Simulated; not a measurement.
# TaN-HfN mixtures: scan of ordered alloys across composition

The task is a scan of ordered alloys across composition, for TaN-HfN mixtures.

Program: an electronic-structure code, driven from Python. Level of theory: DFT LDA, plane waves, PAW. These are calculated values, not measurements.

### Step 1. The system

TaN Fm-3m: Symmetry: Fm-3m, No. 225, cubic system. The conventional cell has a = 4.360 Å, b = 4.360 Å, c = 4.360 Å, α = 90.00°, β = 90.00°, γ = 90.00°. Ta (site symmetry m-3m) has 6 N at 2.18 Å as nearest neighbours. N (site symmetry m-3m) is surrounded by 6 Ta at 2.18 Å.

HfTa3N4 Pm-3m: Symmetry: Pm-3m, No. 221, cubic system. The conventional cell has a = 4.397 Å, b = 4.397 Å, c = 4.397 Å, α = 90.00°, β = 90.00°, γ = 90.00°. Hf (site symmetry m-3m) has 6 N at 2.20 Å as nearest neighbours. Ta (site symmetry 4/mmm) is surrounded by 6 N at 2.20 Å. N (site symmetry m-3m) is surrounded by 6 Ta at 2.20 Å. Only part of the 4 independent sites is listed.

HfTaN2 P4/mmm: It takes space group P4/mmm (No. 123, tetragonal). The conventional cell has a = 3.136 Å, b = 3.136 Å, c = 4.435 Å, α = 90.00°, β = 90.00°, γ = 90.00°. Around Hf (site symmetry 4/mmm) lie 6 N at 2.22 Å. Around Ta (site symmetry 4/mmm) lie 6 N at 2.22 Å. N (site symmetry 4/mmm) is surrounded by 2 Hf at 2.22 Å and 4 Ta at 2.22 Å. Only part of the 4 independent sites is listed.

Hf3TaN4 Pm-3m: It takes space group Pm-3m (No. 221, cubic). Conventional cell: a = 4.473 Å, b = 4.473 Å, c = 4.473 Å, α = 90.00°, β = 90.00°, γ = 90.00°. Hf (site symmetry 4/mmm) has 6 N at 2.24 Å as nearest neighbours. Ta (site symmetry m-3m) is surrounded by 6 N at 2.24 Å. N (site symmetry 4/mmm) has 4 Hf at 2.24 Å and 2 Ta at 2.24 Å as nearest neighbours. Only part of the 4 independent sites is listed.

HfN Fm-3m: The structure is cubic, space group Fm-3m (No. 225). The conventional cell has a = 4.510 Å, b = 4.510 Å, c = 4.510 Å, α = 90.00°, β = 90.00°, γ = 90.00°. Hf (site symmetry m-3m) is surrounded by 6 N at 2.25 Å. Around N (site symmetry m-3m) lie 6 Hf at 2.25 Å.

No structure file is read: the coordinates are typed or built in the script.

### Step 2. The script

Input file alloy_tan.py:

```python
'''Mixing of Ta and Hf on the rocksalt lattice, after relaxing atoms and volume at fixed cell shape.'''

from collections import Counter
import csv
import warnings

import dft as az
import numpy as np


def rocksalt(first, second, a):
    return (
        az.Lattice.fcc(a)
        .space_group(225)
        .atom(first, [0, 0, 0])
        .atom(second, [0.5, 0.5, 0.5])
        .primitive()
    )

A_FIRST, A_LAST = 4.36, 4.51


def ground_state(name, crystal):
    calc = (
        crystal.calculation()
        .functional('LDA')
        .basis(530)  # a bare number is in eV
        .scf(tolerance=1e-07, max_iterations=60)
        .kpoints(spacing=0.26)  # the mesh must be finer for metals
        .occupations('fermi_dirac', width=0.05)
        .band_table()
    )
    calc = calc.relax(force_tolerance=0.02, fix_cell=['shape'])
    return calc.run(threads=1)


def volume_per_atom(outcome):
    return abs(np.linalg.det(outcome.lattice.cell_ang)) / len(outcome.lattice.sites)


def counts(outcome):
    return Counter(site.symbol for site in outcome.lattice.sites)

warnings.simplefilter('ignore')

# swap the mixed sites of the conventional cell one by one
phases = {}
for k in range(4 + 1):
    a = A_FIRST + (A_LAST - A_FIRST) * k / 4
    cell = rocksalt('Ta', 'N', a).conventional().resolved()
    sites = [site.position for site in cell.sites if site.symbol == 'Ta']
    for position in sites[:k]:
        cell = cell.substitution('Hf', at=position, replaces='Ta')
    phases[f'Ta{4 - k}Hf{k}'] = cell.resolved()

done = {}
for name, crystal in phases.items():
    done[name] = ground_state(name, crystal)
    print(f'{name}: {done[name].report["energy_sigma0_ev"]:.4f} eV, {len(done[name].lattice.sites)} atoms')

# mixing quantities against the straight line between the end members, both on this lattice
x = {name: counts(o)['Hf'] / (counts(o)['Ta'] + counts(o)['Hf']) for name, o in done.items()}
first, last = min(x, key=x.get), max(x, key=x.get)
energy = {name: o.report['energy_sigma0_ev'] / len(o.lattice.sites) for name, o in done.items()}
volume = {name: volume_per_atom(o) for name, o in done.items()}
rows = []
for name in sorted(done, key=x.get):
    line = lambda table: (1 - x[name]) * table[first] + x[name] * table[last]
    rows.append((name, x[name], 1000 * (energy[name] - line(energy)), volume[name], 100 * (volume[name] / line(volume) - 1)))
with open('alloy.csv', 'w', newline='') as handle:
    writer = csv.writer(handle)
    writer.writerow(['cell', 'x(Hf)', 'E_mix (meV/atom)', 'V (A^3/atom)', 'excess V (%)'])
    writer.writerows([round(v, 4) if isinstance(v, float) else v for v in row] for row in rows)
print(open('alloy.csv').read())
```

### Step 3. Launch

On the command line:

```console
$ python alloy_tan.py
```

The program printed:

```text
Ta4Hf0: -40234.7062 eV, 8 atoms
Ta3Hf1: -46030.7481 eV, 8 atoms
Ta2Hf2: -51826.7705 eV, 8 atoms
Ta1Hf3: -57622.7409 eV, 8 atoms
Ta0Hf4: -63418.6073 eV, 8 atoms
cell,x(Hf),E_mix (meV/atom),V (A^3/atom),excess V (%)
Ta4Hf0,0.0,0.0,10.2882,0.0
Ta3Hf1,0.25,-8.3258,10.4748,-0.2778
Ta2Hf2,0.5,-14.2099,10.6776,-0.3927
Ta1Hf3,0.75,-13.6023,10.8997,-0.3263
Ta0Hf4,1.0,0.0,11.1511,0.0
```

It took 4 min on 1 thread of Arm Neoverse V2, shared host; peak memory 0.61 GiB.

### Step 4. The engine's runs

One row for each of the 5 runs:

| run | system | space group at the end | energy (eV/atom) | final volume (Å³/atom) | pressure (GPa) | SCF cycles in all | CPU time (s) |
| --- | --- | --- | --- | --- | --- | --- | --- |
| 1 | TaN (8 atoms) | Fm-3m | -5029.3383 | 10.29 | -0.01 | 17 | 20 |
| 2 | HfTa3N4 (8 atoms) | Pm-3m | -5753.8435 | 10.47 | 0.00 | 26 | 35 |
| 3 | HfTaN2 (8 atoms) | P4/mmm | -6478.3463 | 10.68 | 0.00 | 29 | 78 |
| 4 | Hf3TaN4 (8 atoms) | Pm-3m | -7202.8426 | 10.90 | 0.00 | 33 | 50 |
| 5 | HfN (8 atoms) | Fm-3m | -7927.3259 | 11.15 | -0.01 | 27 | 55 |

Energies are extrapolated to zero smearing width, as in the script. Totals carry meaning only in balanced differences at one level of theory.

### Step 5. The relaxation of run 3, step by step

Step by step:

| step | energy from step 1 (eV/cell) | largest force component (eV/Å) | pressure (GPa) | volume (Å³) |
| --- | --- | --- | --- | --- |
| 1 | 0.0000 | 0.0000 | -6.75 | 87.23 |
| 2 | -0.0294 | 0.0000 | 3.58 | 84.54 |
| 3 | -0.0390 | 0.0000 | -0.12 | 85.45 |
| 4 | -0.0391 | 0.0000 | 0.00 | 85.42 |
| 5 | -0.0389 | 0.0000 | 0.00 | 85.42 |

Step 1 is the start. Step 5 repeats the geometry before it on a plane-wave basis chosen anew for that cell, so its energy need not be comparable with the rows above.

|  | before | after | change |
| --- | --- | --- | --- |
| a (Å) | 4.435 | 4.404 | -0.7 % |
| b (Å) | 4.435 | 4.404 | -0.7 % |
| c (Å) | 4.435 | 4.404 | -0.7 % |
| volume (Å³/atom) | 10.90 | 10.68 | -2.1 % |
| shortest distance (Å) | 2.217 | 2.202 | -0.7 % |
| space group (0.01 Å) | P4/mmm | P4/mmm | same |

The run keeps the 32 symmetry operations of the start, so it could not have lowered the symmetry.

### Step 6. Path of the relaxation of run 4

The steps of the relaxation:

| step | E - E(step 1) (eV/cell) | largest force component (eV/Å) | pressure (GPa) | volume (Å³) |
| --- | --- | --- | --- | --- |
| 1 | 0.0000 | 0.0000 | -7.74 | 89.46 |
| 2 | -0.0396 | 0.0000 | 4.54 | 86.00 |
| 3 | -0.0561 | 0.0000 | -0.19 | 87.25 |
| 4 | -0.0562 | 0.0000 | 0.00 | 87.20 |
| 5 | -0.0560 | 0.0000 | 0.00 | 87.20 |

Step 1 is the start. Step 5 repeats the geometry before it on a plane-wave basis chosen anew for that cell, so its energy need not be comparable with the rows above.

|  | before | after | change |
| --- | --- | --- | --- |
| a (Å) | 4.473 | 4.434 | -0.9 % |
| b (Å) | 4.473 | 4.434 | -0.9 % |
| c (Å) | 4.473 | 4.434 | -0.9 % |
| volume (Å³/atom) | 11.18 | 10.90 | -2.5 % |
| shortest distance (Å) | 2.236 | 2.217 | -0.9 % |
| space group (0.01 Å) | Pm-3m | Pm-3m | same |

The run keeps the 48 symmetry operations of the start, so it could not have lowered the symmetry.

### Step 7. What came out

```
                                    quantity                  value
                               runs compared                      5
    TaN (run 1): relaxed volume, space group   10.29 Å³/atom, Fm-3m
HfTa3N4 (run 2): relaxed volume, space group   10.47 Å³/atom, Pm-3m
 HfTaN2 (run 3): relaxed volume, space group  10.68 Å³/atom, P4/mmm
Hf3TaN4 (run 4): relaxed volume, space group   10.90 Å³/atom, Pm-3m
    HfN (run 5): relaxed volume, space group   11.15 Å³/atom, Fm-3m
```

**Reading.** By relaxed volume an atom the order is TaN (run 1) < HfTa3N4 (run 2) < HfTaN2 (run 3) < Hf3TaN4 (run 4) < HfN (run 5). The dearest, run 3 (HfTaN2 (8 atoms)), took some 4 times as long as run 1 (TaN (8 atoms)). In run 3, over 3 moves the cell shrank by 2.1 % in volume, and the space group stayed P4/mmm. In run 4, over 3 moves the cell shrank by 2.5 % in volume, and the space group stayed Pm-3m. What to keep in mind:
- Spin is left out of this run.
- For the metals among these cells the mesh is coarse, so their volumes and pressures are rough.
- The program warned that this SCF threshold is loose for forces or stresses.
- Atoms and volume are relaxed with the cell's shape held, which in cells of lower than cubic symmetry can hide stresses and shift volumes.
- Spin-orbit coupling, which matters for elements this heavy, is left out.
- These are small ordered cells, with both end members on the same lattice, which need not be their own; they aren't random solutions. Differences under about 40 meV an atom lie within the error of mesh and functional.
- The cells are prototypes set up for this calculation and needn't exist.
